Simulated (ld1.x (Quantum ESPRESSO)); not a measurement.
# An ultrasoft potential for europium, from input to tests, part 2 of 2

Do these settings give a usable potential? It is generated, then checked for transferability, scattering, ghosts and hardness.

ld1.x (Quantum ESPRESSO) 7.5; PBE, scalar-relativistic. Earlier steps stand in the parts before.

### 3 Testing the new file in other configurations

Contents of Eu.test.in:

```
 &input
   title='Eu', zed=63., rel=1, dft='PBE', iswitch=2,
   config='[Xe] 4f7 5d1 6s1 6p0'
 /
 &test
   file_pseudo='Eu.UPF', nconf=8,
   configts(1)='4f7 5s2 5p6 5d1 6s1 6p0',
   configts(2)='4f7 5s2 5p6 5d0 6s2 6p0',
   configts(3)='4f7 5s2 5p6 5d0 6s1 6p0',
   configts(4)='4f7 5s2 5p6 5d0 6s0 6p0',
   configts(5)='4f7 5s2 5p6 5d0 6s1 6p1',
   configts(6)='4f6 5s2 5p6 5d1 6s2 6p0',
   configts(7)='4f7 5s1 5p6 5d0 6s2 6p0',
   configts(8)='4f6 5s2 5p6 5d0 6s2 6p0'
 /
```

Run with:

```
$ ld1.x < Eu.test.in > Eu.test.out
```

Eu.test.out, the pseudopotential blocks, each with the warnings that came before it:

```text
     ---------------------- Testing the pseudopotential ----------------------

     Eu
     scalar relativistic calculation

     atomic number is 63.00   valence charge is 17.00
     dft =PBE   lsd =0 sic =0 latt =0  beta=0.20 tr2=1.0E-14
     mesh =1261 r(mesh) = 100.16965 xmin = -7.00 dx = 0.01250

     n l     nl             e AE (Ry)        e PS (Ry)    De AE-PS (Ry)
     4 3     4F   1( 7.00)       -0.13039       -0.13039       -0.00001
     1 0     5S   1( 2.00)       -3.20678       -3.20677       -0.00001
     2 1     5P   1( 6.00)       -1.67672       -1.67671       -0.00001
     3 2     5D   1( 1.00)       -0.07829       -0.07829       -0.00000
     2 0     6S   1( 1.00)       -0.24265       -0.24265       -0.00000
     3 1     6P   1( 0.00)       -0.07912       -0.07912       -0.00000

     eps = 1.8E-15  iter =  8

     Etot =  -21687.975562 Ry,  -10843.987781 Ha, -295079.939950 eV
     Etotps =  -175.971434 Ry,     -87.985717 Ha,   -2394.213326 eV

     Ekin =      53.281290 Ry,      26.640645 Ha,     724.928881 eV
     Encl =    -339.013953 Ry,    -169.506976 Ha,   -4612.519805 eV
     Ehrt =     164.118762 Ry,      82.059381 Ha,    2232.949505 eV
     Ecxc =     -19.384689 Ry,      -9.692344 Ha,    -263.742128 eV
     Epseu=     -34.972844 Ry,     -17.486422 Ha,    -475.829779 eV

     ---------------------- End of pseudopotential test ----------------------

     Warning: n=1, l=0 expected 0 nodes, found 1
     Warning: n=4, l=3 expected 0 nodes, found 1
     ---------------------- Testing the pseudopotential ----------------------

     Eu
     [...]
     n l     nl             e AE (Ry)        e PS (Ry)    De AE-PS (Ry)
     4 3     4F   1( 7.00)       -0.19965       -0.21901        0.01936  !
     1 0     5S   1( 2.00)       -3.28277       -3.29133        0.00857  !
     2 1     5P   1( 6.00)       -1.74730       -1.75169        0.00439
     3 2     5D   1( 0.00)       -0.11443       -0.11726        0.00284
     2 0     6S   1( 2.00)       -0.26626       -0.26575       -0.00051
     3 1     6P   1( 0.00)       -0.08792       -0.08778       -0.00014

     eps = 9.5E-15  iter = 20

     Etot =  -21688.134426 Ry,  -10844.067213 Ha, -295082.101416 eV
     Etotps =  -176.129055 Ry,     -88.064527 Ha,   -2396.357869 eV
     dEtot_ae =      -0.158865 Ry
     dEtot_ps =      -0.157621 Ry,   Delta E=      -0.001244 Ry

     [...]
     ---------------------- End of pseudopotential test ----------------------

     ---------------------- Testing the pseudopotential ----------------------

     Eu
     [...]
     n l     nl             e AE (Ry)        e PS (Ry)    De AE-PS (Ry)
     4 3     4F   1( 7.00)       -0.65419       -0.67557        0.02138  !
     1 0     5S   1( 2.00)       -3.74202       -3.75297        0.01095  !
     2 1     5P   1( 6.00)       -2.20537       -2.21435        0.00898  !
     3 2     5D   1( 0.00)       -0.52385       -0.52763        0.00378
     2 0     6S   1( 1.00)       -0.62670       -0.62638       -0.00032
     3 1     6P   1( 0.00)       -0.39243       -0.39233       -0.00010

     eps = 1.6E-15  iter = 11

     Etot =  -21687.692061 Ry,  -10843.846031 Ha, -295076.082731 eV
     Etotps =  -175.686980 Ry,     -87.843490 Ha,   -2390.343135 eV
     dEtot_ae =       0.283500 Ry
     dEtot_ps =       0.284454 Ry,   Delta E=      -0.000953 Ry

     [...]
     ---------------------- End of pseudopotential test ----------------------

     ---------------------- Testing the pseudopotential ----------------------

     Eu
     [...]
     n l     nl             e AE (Ry)        e PS (Ry)    De AE-PS (Ry)
     4 3     4F   1( 7.00)       -1.18690       -1.21020        0.02329  !
     1 0     5S   1( 2.00)       -4.28010       -4.29643        0.01633  !
     2 1     5P   1( 6.00)       -2.73905       -2.75818        0.01913  !
     3 2     5D   1( 0.00)       -1.00115       -1.00768        0.00653  !
     2 0     6S   1( 0.00)       -1.02646       -1.02744        0.00098
     3 1     6P   1( 0.00)       -0.72712       -0.72802        0.00090

     eps = 1.4E-15  iter =  9

     Etot =  -21686.866256 Ry,  -10843.433128 Ha, -295064.847080 eV
     Etotps =  -174.860575 Ry,     -87.430287 Ha,   -2379.099319 eV
     dEtot_ae =       1.109305 Ry
     dEtot_ps =       1.110859 Ry,   Delta E=      -0.001554 Ry

     [...]
     ---------------------- End of pseudopotential test ----------------------

     ---------------------- Testing the pseudopotential ----------------------

     Eu
     [...]
     n l     nl             e AE (Ry)        e PS (Ry)    De AE-PS (Ry)
     4 3     4F   1( 7.00)       -0.29615       -0.31811        0.02195  !
     1 0     5S   1( 2.00)       -3.38281       -3.39274        0.00993  !
     2 1     5P   1( 6.00)       -1.84625       -1.85274        0.00649  !
     3 2     5D   1( 0.00)       -0.18669       -0.18985        0.00316
     2 0     6S   1( 1.00)       -0.32010       -0.31967       -0.00044
     3 1     6P   1( 1.00)       -0.13127       -0.13116       -0.00011

     eps = 1.1E-15  iter = 14

     Etot =  -21687.950856 Ry,  -10843.975428 Ha, -295079.603810 eV
     Etotps =  -175.945740 Ry,     -87.972870 Ha,   -2393.863743 eV
     dEtot_ae =       0.024706 Ry
     dEtot_ps =       0.025694 Ry,   Delta E=      -0.000988 Ry

     [...]
     ---------------------- End of pseudopotential test ----------------------

     ---------------------- Testing the pseudopotential ----------------------

     Eu
     [...]
     n l     nl             e AE (Ry)        e PS (Ry)    De AE-PS (Ry)
     4 3     4F   1( 6.00)       -0.61469       -0.51703       -0.09766  !
     1 0     5S   1( 2.00)       -3.54433       -3.50610       -0.03822  !
     2 1     5P   1( 6.00)       -1.95760       -1.88734       -0.07026  !
     3 2     5D   1( 1.00)       -0.19396       -0.21512        0.02116  !
     2 0     6S   1( 2.00)       -0.29836       -0.29465       -0.00371
     3 1     6P   1( 0.00)       -0.09807       -0.09461       -0.00346

     eps = 8.4E-15  iter = 15

     Etot =  -21687.884905 Ry,  -10843.942453 Ha, -295078.706505 eV
     Etotps =  -175.927106 Ry,     -87.963553 Ha,   -2393.610217 eV
     dEtot_ae =       0.090657 Ry
     dEtot_ps =       0.044328 Ry,   Delta E=       0.046329 Ry

     [...]
     ---------------------- End of pseudopotential test ----------------------

     ---------------------- Testing the pseudopotential ----------------------

     Eu
     [...]
     n l     nl             e AE (Ry)        e PS (Ry)    De AE-PS (Ry)
     4 3     4F   1( 7.00)       -1.07007       -1.07265        0.00258
     1 0     5S   1( 1.00)       -4.12721       -4.13711        0.00990  !
     2 1     5P   1( 6.00)       -2.54792       -2.55634        0.00841  !
     3 2     5D   1( 0.00)       -0.73073       -0.75512        0.02439  !
     2 0     6S   1( 2.00)       -0.74035       -0.74195        0.00159
     3 1     6P   1( 0.00)       -0.46494       -0.46571        0.00077

     eps = 5.7E-15  iter = 15

     Etot =  -21684.443621 Ry,  -10842.221811 Ha, -295031.885456 eV
     Etotps =  -172.425332 Ry,     -86.212666 Ha,   -2345.966157 eV
     dEtot_ae =       3.531940 Ry
     dEtot_ps =       3.546102 Ry,   Delta E=      -0.014161 Ry

     [...]
     ---------------------- End of pseudopotential test ----------------------

     ---------------------- Testing the pseudopotential ----------------------

     Eu
     [...]
     n l     nl             e AE (Ry)        e PS (Ry)    De AE-PS (Ry)
     4 3     4F   1( 6.00)       -1.24631       -1.18588       -0.06043  !
     1 0     5S   1( 2.00)       -4.17566       -4.15988       -0.01577  !
     2 1     5P   1( 6.00)       -2.57560       -2.51877       -0.05683  !
     3 2     5D   1( 0.00)       -0.73132       -0.77079        0.03947  !
     2 0     6S   1( 2.00)       -0.74056       -0.73747       -0.00310
     3 1     6P   1( 0.00)       -0.46603       -0.45947       -0.00656  !

     eps = 5.2E-15  iter = 17

     Etot =  -21687.433824 Ry,  -10843.716912 Ha, -295072.569238 eV
     Etotps =  -175.445929 Ry,     -87.722965 Ha,   -2387.063474 eV
     dEtot_ae =       0.541737 Ry
     dEtot_ps =       0.525504 Ry,   Delta E=       0.016233 Ry

     [...]
     ---------------------- End of pseudopotential test ----------------------
```

Energies count from the reference configuration 4f7 5s2 5p6 5d1 6s1 6p0; the error is all-electron less pseudo. A star marks tests that logged a warning.

| valence configuration | charge | ΔE all-electron (eV) | error AE − PS (meV) |
| --- | --- | --- | --- |
| 4f7 5s2 5p6 5d0 6s2 6p0 * | 0 | -2.161 | -17 |
| 4f7 5s2 5p6 5d0 6s1 6p0 | +1 | 3.857 | -13 |
| 4f7 5s2 5p6 5d0 6s0 6p0 | +2 | 15.093 | -21 |
| 4f7 5s2 5p6 5d0 6s1 6p1 | 0 | 0.336 | -13 |
| 4f6 5s2 5p6 5d1 6s2 6p0 | 0 | 1.233 | +630 |
| 4f7 5s1 5p6 5d0 6s2 6p0 | +1 | 48.054 | -193 |
| 4f6 5s2 5p6 5d0 6s2 6p0 | +1 | 7.371 | +221 |

### 4 Does it scatter like the atom?

Taken from the files of the generation run. The phase is arctan(r·u′/u) with u = r·R, unwrapped, with energies in Ry. A pole is an energy at which the radial function vanishes at the test radius. The pseudo phase is shifted by a multiple of π to meet the all-electron one at the reference energy. Levels narrower than the energy grid can be missing from the poles. The last column is the largest difference on the grid between −1 and +1 Ry.

| channel | radius (bohr) | reference (Ry) | poles AE | poles PS | window around the reference with phases within 0.05 rad (Ry) | largest difference near zero (rad) |
| --- | --- | --- | --- | --- | --- | --- |
| s | 3.77 | -0.24 | -3.21, 0.88 | -3.21, 0.88 | the whole range | 0.000 |
| p | 3.77 | -0.08 | -1.65, 1.71 | -1.65, 1.70 | below 3.2 | 0.001 |
| d | 3.77 | -0.08 | 0.28, 3.28 | 0.28, 3.19 | below 4.4 | 0.001 |
| f | 3.77 | -0.13 | -0.12, 2.18 | -0.12, 2.20 | the whole range | 0.047 |

Phases (rad) along the scan:

| E (Ry) | f AE | f PS | s AE | s PS |
| --- | --- | --- | --- | --- |
| -5.00 | 1.457 | 1.457 | 1.445 | 1.445 |
| -4.48 | 1.451 | 1.451 | 1.437 | 1.437 |
| -3.96 | 1.444 | 1.444 | 1.426 | 1.426 |
| -3.44 | 1.436 | 1.436 | 1.410 | 1.410 |
| -2.92 | 1.426 | 1.426 | -1.737 | -1.737 |
| -2.40 | 1.414 | 1.414 | -1.763 | -1.763 |
| -1.88 | 1.398 | 1.398 | -1.798 | -1.798 |
| -1.36 | 1.375 | 1.375 | -1.859 | -1.859 |
| -0.84 | 1.340 | 1.341 | -2.008 | -2.008 |
| -0.32 | 1.265 | 1.266 | -2.839 | -2.839 |
| 0.20 | -1.938 | -1.936 | -4.425 | -4.425 |
| 0.72 | -2.346 | -2.331 | -4.675 | -4.675 |
| 1.24 | -4.091 | -4.064 | -4.781 | -4.781 |
| 1.76 | -4.587 | -4.580 | -4.878 | -4.878 |
| 2.28 | -4.734 | -4.731 | -5.060 | -5.060 |
| 2.80 | -4.851 | -4.849 | -6.025 | -6.028 |
| 3.32 | -5.099 | -5.099 | -7.464 | -7.465 |
| 3.84 | -6.974 | -6.962 | -7.691 | -7.692 |
| 4.36 | -7.646 | -7.639 | -7.774 | -7.776 |
| 4.88 | -7.770 | -7.763 | -7.822 | -7.823 |

### 5 Plane-wave convergence, by spherical Bessel functions

A separate test, outside the generator: the pseudo-atom's Hamiltonian at the reference potential is diagonalised in spherical Bessel functions j_l(qr) that vanish at 20 bohr, with q² up to the cutoff.

All-electron valence levels (Ry): 5s -3.2068, 6s -0.2427, 5p -1.6767, 6p -0.0791, 5d -0.0783, 4f -0.1304. The lowest levels of each channel (Ry) by cutoff; the last column sums, over occupied levels, occupation times the distance from the level at 400 Ry. A positive value at high cutoff is not a bound level.

| cutoff (Ry) | s #1 | s #2 | p #1 | p #2 | d #1 | f #1 | Σ f·Δε (mRy) |
| --- | --- | --- | --- | --- | --- | --- | --- |
| 8 | -3.1906 | -0.2314 | -1.6600 | -0.0694 | -0.0781 | 0.0817 | 1629.4 |
| 12 | -3.2060 | -0.2390 | -1.6758 | -0.0738 | -0.0782 | 0.0817 | 1495.9 |
| 18 | -3.2065 | -0.2423 | -1.6765 | -0.0785 | -0.0783 | 0.0817 | 1487.4 |
| 30 | -3.2068 | -0.2426 | -1.6767 | -0.0790 | -0.0783 | 0.0817 | 1484.9 |
| 40 | -3.2068 | -0.2427 | -1.6767 | -0.0790 | -0.0783 | 0.0281 | 1109.7 |
| 50 | -3.2068 | -0.2427 | -1.6767 | -0.0790 | -0.0783 | -0.1066 | 166.7 |
| 60 | -3.2068 | -0.2427 | -1.6767 | -0.0790 | -0.0783 | -0.1273 | 21.7 |
| 70 | -3.2068 | -0.2427 | -1.6767 | -0.0790 | -0.0783 | -0.1291 | 8.9 |
| 90 | -3.2068 | -0.2427 | -1.6767 | -0.0790 | -0.0783 | -0.1299 | 3.9 |
| 110 | -3.2068 | -0.2427 | -1.6767 | -0.0790 | -0.0783 | -0.1303 | 1.0 |
| 140 | -3.2068 | -0.2427 | -1.6767 | -0.0790 | -0.0783 | -0.1303 | 0.5 |
| 400 | -3.2068 | -0.2427 | -1.6767 | -0.0790 | -0.0783 | -0.1304 | 0.0 |

The sum stays within 10 mRy from 70 Ry and within 1 mRy from 110 Ry. The sum leaves out empty levels, which can need more. Ghost test: no level below the all-electron spectrum of its channel (s, p, d, f tested).

### 6 Results

What follows sums up all 2 parts.

```
                                                quantity                                  value
               cutoffs for 10 and 1 mRy, occupied levels                       70 Ry and 110 Ry
                                            bound ghosts                             none found
                            largest test error (AE − PS)  +630 meV, for 4f6 5s2 5p6 5d1 6s2 6p0
largest phase difference near zero energy, channels read                              0.047 rad
         lowest eigenvalue of the overlap (Bessel basis)                              0.099 (p)
               density cutoff estimated by the generator                                 454 Ry
```

In words: The worst unpolarised test, 4f6 5s2 5p6 5d1 6s2 6p0, is off by 630 meV on 1.2 eV; by total energies transferability rates as poor. It counts as of middling hardness, with 70 Ry needed at the looser tolerance. The slowest occupied level is 4f: taken alone it needs 90 Ry to come within 1 mRy, against 18 Ry for 6s. No bound ghost shows below the valence levels. Near zero energy the largest phase difference among the channels read is 0.05 rad, in the f channel. These are tests on the free atom; a crystal test is still owed.

Run time: the calculation behind this took 3.1 s on one thread of Arm Neoverse V1. The machine was shared with other jobs, which can slow a run.
